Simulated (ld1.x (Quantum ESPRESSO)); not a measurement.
# W: generating and testing a PAW potential, part 2 of 2

Do these settings give a usable potential? It is generated, then checked for transferability, scattering, ghosts and hardness.

ld1.x (Quantum ESPRESSO) 7.5; LDA (PW92), scalar-relativistic. Step numbers count through all parts.

### 3 Configuration tests

W.test.in reads:

```
 &input
   title='W', zed=74., rel=1, dft='PW', iswitch=2,
   config='[Xe] 4f14 5d4 6s2 6p0'
 /
 &test
   file_pseudo='W.UPF', nconf=10,
   configts(1)='4f14 5s2 5p6 5d4 6s2 6p0',
   configts(2)='4f14 5s2 5p6 5d4 6s1 6p0',
   configts(3)='4f14 5s2 5p6 5d4 6s0 6p0',
   configts(4)='4f14 5s2 5p6 5d3 6s0 6p0',
   configts(5)='4f14 5s2 5p6 5d5 6s1 6p0',
   configts(6)='4f14 5s2 5p6 5d4 6s0 6p1',
   configts(7)='4f14 5s2 5p6 5d2 6s0 6p0',
   configts(8)='4f14 5s2 5p6 5d5 6s0 6p0',
   configts(9)='4f14 5s2 5p6 5d4 6s2 6p0', lsdts(9)=1,
   configts(10)='4f14 5s2 5p6 5d4 6s1 6p0', lsdts(10)=1
 /
```

Command:

```sh
$ ld1.x < W.test.in > W.test.out
```

W.test.out, the pseudopotential blocks, each with the warnings that came before it:

```text
     ---------------------- Testing the pseudopotential ----------------------

     W
     scalar relativistic calculation

     atomic number is 74.00   valence charge is 28.00
     dft =SLA  PW   NOGX NOGC   lsd =0 sic =0 latt =0  beta=0.20 tr2=1.0E-14
     mesh =1273 r(mesh) =  99.08072 xmin = -7.00 dx = 0.01250

     n l     nl             e AE (Ry)        e PS (Ry)    De AE-PS (Ry)
     4 3     4F   1(14.00)       -2.45937       -2.45925       -0.00012
     1 0     5S   1( 2.00)       -5.82830       -5.82828       -0.00002
     2 1     5P   1( 6.00)       -3.18880       -3.18862       -0.00018
     3 2     5D   1( 4.00)       -0.34392       -0.34386       -0.00006
     2 0     6S   1( 2.00)       -0.43387       -0.43390        0.00003
     3 1     6P   1( 0.00)       -0.10752       -0.10751       -0.00002

     eps = 7.1E-15  iter = 15

     Etot =  -32266.189607 Ry,  -16133.094803 Ha, -439003.874037 eV
     Etotps = -1290.373967 Ry,    -645.186983 Ha,  -17556.432206 eV

     Ekin =    1284.369987 Ry,     642.184993 Ha,   17474.743895 eV
     Encl =   -2645.674906 Ry,   -1322.837453 Ha,  -35996.240877 eV
     Ehrt =     697.492807 Ry,     348.746404 Ha,    9489.873091 eV
     Ecxc =    -626.561855 Ry,    -313.280927 Ha,   -8524.808315 eV
     (Ecc =     -80.717935 Ry,     -40.358968 Ha,   -1098.223454 eV)

     ---------------------- End of pseudopotential test ----------------------

     ---------------------- Testing the pseudopotential ----------------------

     W
     scalar relativistic calculation

     atomic number is 74.00   valence charge is 28.00
     dft =SLA  PW   NOGX NOGC   lsd =0 sic =0 latt =0  beta=0.20 tr2=1.0E-14
     mesh =1273 r(mesh) =  99.08072 xmin = -7.00 dx = 0.01250

     n l     nl             e AE (Ry)        e PS (Ry)    De AE-PS (Ry)
     4 3     4F   1(14.00)       -3.01580       -3.01843        0.00263
     1 0     5S   1( 2.00)       -6.38470       -6.37796       -0.00675  !
     2 1     5P   1( 6.00)       -3.74601       -3.75969        0.01368  !
     3 2     5D   1( 4.00)       -0.88164       -0.88387        0.00223
     2 0     6S   1( 1.00)       -0.91714       -0.91181       -0.00533  !
     3 1     6P   1( 0.00)       -0.51389       -0.51476        0.00087

     eps = 4.2E-15  iter = 16

     Etot =  -32265.518907 Ry,  -16132.759454 Ha, -438994.748703 eV
     Etotps = -1289.706014 Ry,    -644.853007 Ha,  -17547.344239 eV
     dEtot_ae =       0.670700 Ry
     dEtot_ps =       0.667953 Ry,   Delta E=       0.002746 Ry

     Ekin =    1284.126075 Ry,     642.063037 Ha,   17471.425307 eV
     Encl =   -2629.842064 Ry,   -1314.921032 Ha,  -35780.824082 eV
     Ehrt =     682.150538 Ry,     341.075269 Ha,    9281.130887 eV
     Ecxc =    -626.140563 Ry,    -313.070281 Ha,   -8519.076351 eV
     (Ecc =     -80.717935 Ry,     -40.358968 Ha,   -1098.223454 eV)

     ---------------------- End of pseudopotential test ----------------------

     Warning: n=2, l=1 expected 0 nodes, found 1
     ---------------------- Testing the pseudopotential ----------------------

     W
     scalar relativistic calculation

     atomic number is 74.00   valence charge is 28.00
     dft =SLA  PW   NOGX NOGC   lsd =0 sic =0 latt =0  beta=0.20 tr2=1.0E-14
     mesh =1273 r(mesh) =  99.08072 xmin = -7.00 dx = 0.01250

     n l     nl             e AE (Ry)        e PS (Ry)    De AE-PS (Ry)
     4 3     4F   1(14.00)       -3.65219       -3.65178       -0.00041
     1 0     5S   1( 2.00)       -7.01958       -7.01064       -0.00894  !
     2 1     5P   1( 6.00)       -4.37973       -4.39103        0.01130  !
     3 2     5D   1( 4.00)       -1.48444       -1.48425       -0.00019
     2 0     6S   1( 0.00)       -1.44326       -1.43948       -0.00378
     3 1     6P   1( 0.00)       -0.96766       -0.96757       -0.00009

     eps = 5.8E-16  iter = 18

     Etot =  -32264.341576 Ry,  -16132.170788 Ha, -438978.730305 eV
     Etotps = -1288.533841 Ry,    -644.266920 Ha,  -17531.396015 eV
     dEtot_ae =       1.848030 Ry
     dEtot_ps =       1.840126 Ry,   Delta E=       0.007904 Ry

     Ekin =    1282.729446 Ry,     641.364723 Ha,   17452.423207 eV
     Encl =   -2611.003135 Ry,   -1305.501568 Ha,  -35524.507400 eV
     Ehrt =     665.443820 Ry,     332.721910 Ha,    9053.824407 eV
     Ecxc =    -625.703972 Ry,    -312.851986 Ha,   -8513.136229 eV
     (Ecc =     -80.717935 Ry,     -40.358968 Ha,   -1098.223454 eV)

     ---------------------- End of pseudopotential test ----------------------

     ---------------------- Testing the pseudopotential ----------------------

     W
     scalar relativistic calculation

     atomic number is 74.00   valence charge is 28.00
     dft =SLA  PW   NOGX NOGC   lsd =0 sic =0 latt =0  beta=0.20 tr2=1.0E-14
     mesh =1273 r(mesh) =  99.08072 xmin = -7.00 dx = 0.01250

     n l     nl             e AE (Ry)        e PS (Ry)    De AE-PS (Ry)
     4 3     4F   1(14.00)       -4.60528       -4.60801        0.00272
     1 0     5S   1( 2.00)       -7.96058       -7.95291       -0.00767  !
     2 1     5P   1( 6.00)       -5.30081       -5.31409        0.01328  !
     3 2     5D   1( 3.00)       -2.31060       -2.31139        0.00079
     2 0     6S   1( 0.00)       -2.10579       -2.09865       -0.00714  !
     3 1     6P   1( 0.00)       -1.53860       -1.53974        0.00114

     eps = 5.8E-15  iter = 24

     Etot =  -32262.452289 Ry,  -16131.226144 Ha, -438953.025236 eV
     Etotps = -1286.643999 Ry,    -643.321999 Ha,  -17505.683407 eV
     dEtot_ae =       3.737318 Ry
     dEtot_ps =       3.729968 Ry,   Delta E=       0.007350 Ry

     Ekin =    1280.717740 Ry,     640.358870 Ha,   17425.052550 eV
     Encl =   -2583.984998 Ry,   -1291.992499 Ha,  -35156.906923 eV
     Ehrt =     641.487729 Ry,     320.743865 Ha,    8727.885185 eV
     Ecxc =    -624.864470 Ry,    -312.432235 Ha,   -8501.714219 eV
     (Ecc =     -80.717935 Ry,     -40.358968 Ha,   -1098.223454 eV)

     ---------------------- End of pseudopotential test ----------------------

     ---------------------- Testing the pseudopotential ----------------------

     W
     scalar relativistic calculation

     atomic number is 74.00   valence charge is 28.00
     dft =SLA  PW   NOGX NOGC   lsd =0 sic =0 latt =0  beta=0.20 tr2=1.0E-14
     mesh =1273 r(mesh) =  99.08072 xmin = -7.00 dx = 0.01250

     n l     nl             e AE (Ry)        e PS (Ry)    De AE-PS (Ry)
     4 3     4F   1(14.00)       -2.31617       -2.31698        0.00081
     1 0     5S   1( 2.00)       -5.68755       -5.67866       -0.00890  !
     2 1     5P   1( 6.00)       -3.05721       -3.07076        0.01354  !
     3 2     5D   1( 5.00)       -0.25865       -0.25992        0.00127
     2 0     6S   1( 1.00)       -0.39415       -0.39035       -0.00381
     3 1     6P   1( 0.00)       -0.09181       -0.09237        0.00056

     eps = 2.4E-15  iter = 19

     Etot =  -32266.076174 Ry,  -16133.038087 Ha, -439002.330704 eV
     Etotps = -1290.264991 Ry,    -645.132495 Ha,  -17554.949508 eV
     dEtot_ae =       0.113433 Ry
     dEtot_ps =       0.108976 Ry,   Delta E=       0.004457 Ry

     Ekin =    1284.637446 Ry,     642.318723 Ha,   17478.382866 eV
     Encl =   -2649.186216 Ry,   -1324.593108 Ha,  -36044.014687 eV
     Ehrt =     700.999954 Ry,     350.499977 Ha,    9537.590250 eV
     Ecxc =    -626.716174 Ry,    -313.358087 Ha,   -8526.907938 eV
     (Ecc =     -80.717935 Ry,     -40.358968 Ha,   -1098.223454 eV)

     ---------------------- End of pseudopotential test ----------------------

     ---------------------- Testing the pseudopotential ----------------------

     W
     scalar relativistic calculation

     atomic number is 74.00   valence charge is 28.00
     dft =SLA  PW   NOGX NOGC   lsd =0 sic =0 latt =0  beta=0.20 tr2=1.0E-14
     mesh =1273 r(mesh) =  99.08072 xmin = -7.00 dx = 0.01250

     n l     nl             e AE (Ry)        e PS (Ry)    De AE-PS (Ry)
     4 3     4F   1(14.00)       -3.12581       -3.12407       -0.00174
     1 0     5S   1( 2.00)       -6.49427       -6.48547       -0.00880  !
     2 1     5P   1( 6.00)       -3.85454       -3.86565        0.01111  !
     3 2     5D   1( 4.00)       -0.97551       -0.97530       -0.00021
     2 0     6S   1( 0.00)       -0.98565       -0.98248       -0.00318
     3 1     6P   1( 1.00)       -0.57120       -0.57106       -0.00014

     eps = 9.5E-15  iter = 18

     Etot =  -32265.110676 Ry,  -16132.555338 Ha, -438989.194441 eV
     Etotps = -1289.303098 Ry,    -644.651549 Ha,  -17541.862289 eV
     dEtot_ae =       1.078930 Ry
     dEtot_ps =       1.070869 Ry,   Delta E=       0.008061 Ry

     Ekin =    1283.674231 Ry,     641.837115 Ha,   17465.277656 eV
     Encl =   -2626.317264 Ry,   -1313.158632 Ha,  -35732.866732 eV
     Ehrt =     679.358045 Ry,     339.679022 Ha,    9243.137077 eV
     Ecxc =    -626.018110 Ry,    -313.009055 Ha,   -8517.410291 eV
     (Ecc =     -80.717935 Ry,     -40.358968 Ha,   -1098.223454 eV)

     ---------------------- End of pseudopotential test ----------------------

     ---------------------- Testing the pseudopotential ----------------------

     W
     scalar relativistic calculation

     atomic number is 74.00   valence charge is 28.00
     dft =SLA  PW   NOGX NOGC   lsd =0 sic =0 latt =0  beta=0.20 tr2=1.0E-14
     mesh =1273 r(mesh) =  99.08072 xmin = -7.00 dx = 0.01250

     n l     nl             e AE (Ry)        e PS (Ry)    De AE-PS (Ry)
     4 3     4F   1(14.00)       -5.66781       -5.67622        0.00841  !
     1 0     5S   1( 2.00)       -9.00211       -8.99713       -0.00498
     2 1     5P   1( 6.00)       -6.31536       -6.33101        0.01565  !
     3 2     5D   1( 2.00)       -3.22229       -3.22484        0.00255
     2 0     6S   1( 0.00)       -2.82715       -2.81574       -0.01141  !
     3 1     6P   1( 0.00)       -2.17186       -2.17757        0.00571  !

     eps = 4.1E-15  iter = 17

     Etot =  -32259.692865 Ry,  -16129.846432 Ha, -438915.481359 eV
     Etotps = -1283.882352 Ry,    -641.941176 Ha,  -17468.109294 eV
     dEtot_ae =       6.496742 Ry
     dEtot_ps =       6.491614 Ry,   Delta E=       0.005128 Ry

     Ekin =    1277.514655 Ry,     638.757328 Ha,   17381.472357 eV
     Encl =   -2553.270688 Ry,   -1276.635344 Ha,  -34739.017448 eV
     Ehrt =     615.769821 Ry,     307.884910 Ha,    8377.975215 eV
     Ecxc =    -623.896140 Ry,    -311.948070 Ha,   -8488.539418 eV
     (Ecc =     -80.717935 Ry,     -40.358968 Ha,   -1098.223454 eV)

     ---------------------- End of pseudopotential test ----------------------

     ---------------------- Testing the pseudopotential ----------------------

     W
     scalar relativistic calculation

     atomic number is 74.00   valence charge is 28.00
     dft =SLA  PW   NOGX NOGC   lsd =0 sic =0 latt =0  beta=0.20 tr2=1.0E-14
     mesh =1273 r(mesh) =  99.08072 xmin = -7.00 dx = 0.01250

     n l     nl             e AE (Ry)        e PS (Ry)    De AE-PS (Ry)
     4 3     4F   1(14.00)       -2.83650       -2.83494       -0.00156
     1 0     5S   1( 2.00)       -6.20879       -6.19963       -0.00916  !
     2 1     5P   1( 6.00)       -3.58109       -3.59122        0.01012  !
     3 2     5D   1( 5.00)       -0.76657       -0.76608       -0.00049
     2 0     6S   1( 0.00)       -0.85431       -0.85250       -0.00181
     3 1     6P   1( 0.00)       -0.47355       -0.47349       -0.00005

     eps = 7.0E-17  iter = 19

     Etot =  -32265.456729 Ry,  -16132.728364 Ha, -438993.902722 eV
     Etotps = -1289.648698 Ry,    -644.824349 Ha,  -17546.564425 eV
     dEtot_ae =       0.732878 Ry
     dEtot_ps =       0.725269 Ry,   Delta E=       0.007610 Ry

     Ekin =    1283.775447 Ry,     641.887724 Ha,   17466.654777 eV
     Encl =   -2633.772732 Ry,   -1316.886366 Ha,  -35834.303544 eV
     Ehrt =     686.732919 Ry,     343.366460 Ha,    9343.477359 eV
     Ecxc =    -626.384333 Ry,    -313.192167 Ha,   -8522.393016 eV
     (Ecc =     -80.717935 Ry,     -40.358968 Ha,   -1098.223454 eV)

     ---------------------- End of pseudopotential test ----------------------

     ---------------------- Testing the pseudopotential ----------------------

     W
     scalar relativistic calculation

     atomic number is 74.00   valence charge is 28.00
     dft =SLA  PW   NOGX NOGC   lsd =1 sic =0 latt =0  beta=0.20 tr2=1.0E-14
     mesh =1273 r(mesh) =  99.08072 xmin = -7.00 dx = 0.01250

     n l     nl             e AE (Ry)        e PS (Ry)    De AE-PS (Ry)
     4 3     4F   1( 7.00)       -2.44847       -2.45015        0.00169
     1 0     5S   1( 1.00)       -5.85530       -5.85455       -0.00075
     2 1     5P   1( 3.00)       -3.23040       -3.23341        0.00301
     3 2     5D   1( 4.00)       -0.39817       -0.39891        0.00074
     2 0     6S   1( 1.00)       -0.47044       -0.46962       -0.00083
     3 1     6P   1( 0.00)       -0.12346       -0.12376        0.00030
     4 3     4F   2( 7.00)       -2.42114       -2.42233        0.00119
     1 0     5S   2( 1.00)       -5.75118       -5.75049       -0.00069
     2 1     5P   2( 3.00)       -3.09615       -3.09927        0.00311
     3 2     5D   2( 0.00)       -0.24698       -0.24796        0.00098
     2 0     6S   2( 1.00)       -0.37358       -0.37301       -0.00057
     3 1     6P   2( 0.00)       -0.08414       -0.08446        0.00032

     eps = 9.9E-15  iter = 20

     Etot =  -32266.339840 Ry,  -16133.169920 Ha, -439005.918070 eV
     Etotps = -1290.523961 Ry,    -645.261980 Ha,  -17558.472979 eV
     dEtot_ae =      -0.150234 Ry
     dEtot_ps =      -0.149994 Ry,   Delta E=      -0.000240 Ry

     Ekin =    1284.645392 Ry,     642.322696 Ha,   17478.490973 eV
     Encl =   -2646.452651 Ry,   -1323.226326 Ha,  -36006.822640 eV
     Ehrt =     698.027629 Ry,     349.013814 Ha,    9497.149708 eV
     Ecxc =    -626.744330 Ry,    -313.372165 Ha,   -8527.291021 eV
     (Ecc =     -80.717935 Ry,     -40.358968 Ha,   -1098.223454 eV)

     ---------------------- End of pseudopotential test ----------------------

     ---------------------- Testing the pseudopotential ----------------------

     W
     scalar relativistic calculation

     atomic number is 74.00   valence charge is 28.00
     dft =SLA  PW   NOGX NOGC   lsd =1 sic =0 latt =0  beta=0.20 tr2=1.0E-14
     mesh =1273 r(mesh) =  99.08072 xmin = -7.00 dx = 0.01250

     n l     nl             e AE (Ry)        e PS (Ry)    De AE-PS (Ry)
     4 3     4F   1( 7.00)       -3.00462       -3.00820        0.00359
     1 0     5S   1( 1.00)       -6.41420       -6.40805       -0.00616  !
     2 1     5P   1( 3.00)       -3.79127       -3.80503        0.01376  !
     3 2     5D   1( 4.00)       -0.94696       -0.94914        0.00217
     2 0     6S   1( 1.00)       -0.97231       -0.96691       -0.00540  !
     3 1     6P   1( 0.00)       -0.54838       -0.54935        0.00096
     4 3     4F   2( 7.00)       -2.97382       -2.97720        0.00338
     1 0     5S   2( 1.00)       -6.30047       -6.29326       -0.00721  !
     2 1     5P   2( 3.00)       -3.64215       -3.65674        0.01459  !
     3 2     5D   2( 0.00)       -0.74641       -0.74895        0.00253
     2 0     6S   2( 0.00)       -0.79176       -0.78609       -0.00567  !
     3 1     6P   2( 0.00)       -0.42750       -0.42806        0.00057

     eps = 7.5E-15  iter = 19

     Etot =  -32265.754730 Ry,  -16132.877365 Ha, -438997.957235 eV
     Etotps = -1289.941589 Ry,    -644.970795 Ha,  -17550.549413 eV
     dEtot_ae =       0.434877 Ry
     dEtot_ps =       0.432377 Ry,   Delta E=       0.002500 Ry

     Ekin =    1284.439608 Ry,     642.219804 Ha,   17475.691141 eV
     Encl =   -2630.733254 Ry,   -1315.366627 Ha,  -35792.949339 eV
     Ehrt =     682.766498 Ry,     341.383249 Ha,    9289.511445 eV
     Ecxc =    -626.414442 Ry,    -313.207221 Ha,   -8522.802661 eV
     (Ecc =     -80.717935 Ry,     -40.358968 Ha,   -1098.223454 eV)

     ---------------------- End of pseudopotential test ----------------------
```

The tests as a table, with energies relative to 4f14 5s2 5p6 5d4 6s2 6p0. Spin-polarised rows fill open shells by Hund's rule and count from the unpolarised reference. A star marks tests that logged a warning.

```tsv
valence configuration	charge	ΔE all-electron (eV)	error AE − PS (meV)
4f14 5s2 5p6 5d4 6s1 6p0	+1	9.125	+37
4f14 5s2 5p6 5d4 6s0 6p0 *	+2	25.144	+108
4f14 5s2 5p6 5d3 6s0 6p0	+3	50.849	+100
4f14 5s2 5p6 5d5 6s1 6p0	0	1.543	+61
4f14 5s2 5p6 5d4 6s0 6p1	+1	14.680	+110
4f14 5s2 5p6 5d2 6s0 6p0	+4	88.393	+70
4f14 5s2 5p6 5d5 6s0 6p0	+1	9.971	+104
4f14 5s2 5p6 5d4 6s2 6p0 (spin-polarised)	0	-2.044	-3.3
4f14 5s2 5p6 5d4 6s1 6p0 (spin-polarised)	+1	5.917	+34
```

### 4 Logarithmic derivatives

Taken from the files of the generation run. The phase is arctan(r·u′/u) with u = r·R, unwrapped, with energies in Ry. A pole is an energy at which the radial function vanishes at the test radius. The pseudo phase is shifted by a multiple of π to meet the all-electron one at the reference energy. Levels narrower than the energy grid can be missing from the poles. The last column is the largest difference on the grid between −1 and +1 Ry.

| channel | radius (bohr) | reference (Ry) | poles AE | poles PS | window around the reference with phases within 0.05 rad (Ry) | largest difference near zero (rad) |
| --- | --- | --- | --- | --- | --- | --- |
| s | 2.86 | -0.43 | -5.82, 1.39 | -5.82, 1.37 | below 3.4 | 0.002 |
| p | 2.86 | -0.11 | -3.14, 2.84 | -3.14, 2.58 | below 3.4 | 0.014 |
| d | 2.86 | -0.34 | 0.08 | 0.08 | the whole range | 0.000 |
| f | 2.86 | -2.46 | -2.46, 3.24 | -2.46, 3.25 | the whole range | 0.000 |

Phases (rad) along the scan:

```csv
E (Ry),p AE,p PS,d AE,d PS
-8.00,1.442,1.441,1.446,1.446
-7.52,1.437,1.437,1.442,1.442
-7.04,1.432,1.431,1.438,1.438
-6.56,1.426,1.426,1.433,1.433
-6.08,1.419,1.419,1.428,1.427
-5.60,1.412,1.411,1.421,1.421
-5.12,1.402,1.402,1.414,1.414
-4.64,1.390,1.390,1.406,1.406
-4.16,1.374,1.373,1.396,1.396
-3.68,1.341,1.341,1.384,1.384
-3.20,-1.222,-1.219,1.369,1.369
-2.72,-1.762,-1.763,1.349,1.349
-2.24,-1.805,-1.805,1.322,1.322
-1.76,-1.846,-1.847,1.280,1.280
-1.28,-1.904,-1.905,1.197,1.197
-0.80,-1.999,-2.000,0.924,0.924
-0.32,-2.196,-2.196,-1.066,-1.065
0.16,-2.749,-2.750,-1.606,-1.606
0.64,-3.838,-3.850,-1.750,-1.751
1.12,-4.345,-4.359,-1.873,-1.873
1.60,-4.531,-4.546,-2.067,-2.069
2.08,-4.625,-4.644,-2.580,-2.593
2.56,-4.685,-4.710,-3.738,-3.763
3.04,-4.730,-4.765,-4.296,-4.309
3.52,-4.770,-4.824,-4.489,-4.498
4.00,-4.809,-4.903,-4.584,-4.591
4.48,-4.854,-5.054,-4.642,-4.649
4.96,-4.914,-5.564,-4.684,-4.692
```

### 5 Plane-wave convergence, by spherical Bessel functions

A separate test, outside the generator: the pseudo-atom's Hamiltonian at the reference potential is diagonalised in spherical Bessel functions j_l(qr) that vanish at 20 bohr, with q² up to the cutoff.

All-electron valence levels (Ry): 5s -5.8283, 6s -0.4339, 5p -3.1888, 6p -0.1075, 5d -0.3439, 4f -2.4594. The lowest levels of each channel (Ry) by cutoff; the last column sums, over occupied levels, occupation times the distance from the level at 400 Ry. A positive value at high cutoff is not a bound level.

```csv
cutoff (Ry),s #1,s #2,p #1,p #2,d #1,f #1,Σ f·Δε (mRy)
8,-5.7565,-0.3424,-3.1242,-0.1070,-0.1921,0.1110,37301.9
25,-5.8279,-0.4321,-3.1888,-0.1075,-0.3437,0.1110,35985.6
50,-5.8283,-0.4338,-3.1888,-0.1075,-0.3439,0.1110,35980.3
100,-5.8283,-0.4339,-3.1888,-0.1075,-0.3439,-0.3099,30087.4
180,-5.8283,-0.4339,-3.1888,-0.1075,-0.3439,-2.4013,807.1
400,-5.8283,-0.4339,-3.1888,-0.1075,-0.3439,-2.4590,0.0
```

The sum stays within 10 mRy only somewhere over 300 Ry and within 1 mRy only somewhere over 300 Ry. The sum leaves out empty levels, which can need more. Ghost test: no level below the all-electron spectrum of its channel (s, p, d, f tested).

### 6 Results

What follows sums up all 2 parts.

| quantity | value |
| --- | --- |
| cutoffs for 10 and 1 mRy, occupied levels | over 300 Ry and over 300 Ry |
| bound ghosts | none found |
| largest test error (AE − PS), unpolarised tests | +110 meV, for 4f14 5s2 5p6 5d4 6s0 6p1 |
| largest phase difference near zero energy, channels read | 0.014 rad |
| lowest eigenvalue of the overlap (Bessel basis) | 0.103 (s) |

What this shows: The worst unpolarised test, 4f14 5s2 5p6 5d4 6s0 6p1, is off by 110 meV on 14.7 eV; by total energies transferability rates as poor. The potential is very hard: the looser tolerance needs over 300 Ry. The slowest occupied level is 4f: taken alone it needs over 300 Ry to come within 1 mRy, against 30 Ry for 6s. No bound ghost shows below the valence levels. Near zero energy the phases of the channels with partial waves agree within 0.014 rad. All of this concerns the isolated atom, not yet a solid.

The calculation behind this took 2.9 s (wall time) on one thread of Arm Neoverse V2. The machine was shared with other jobs.
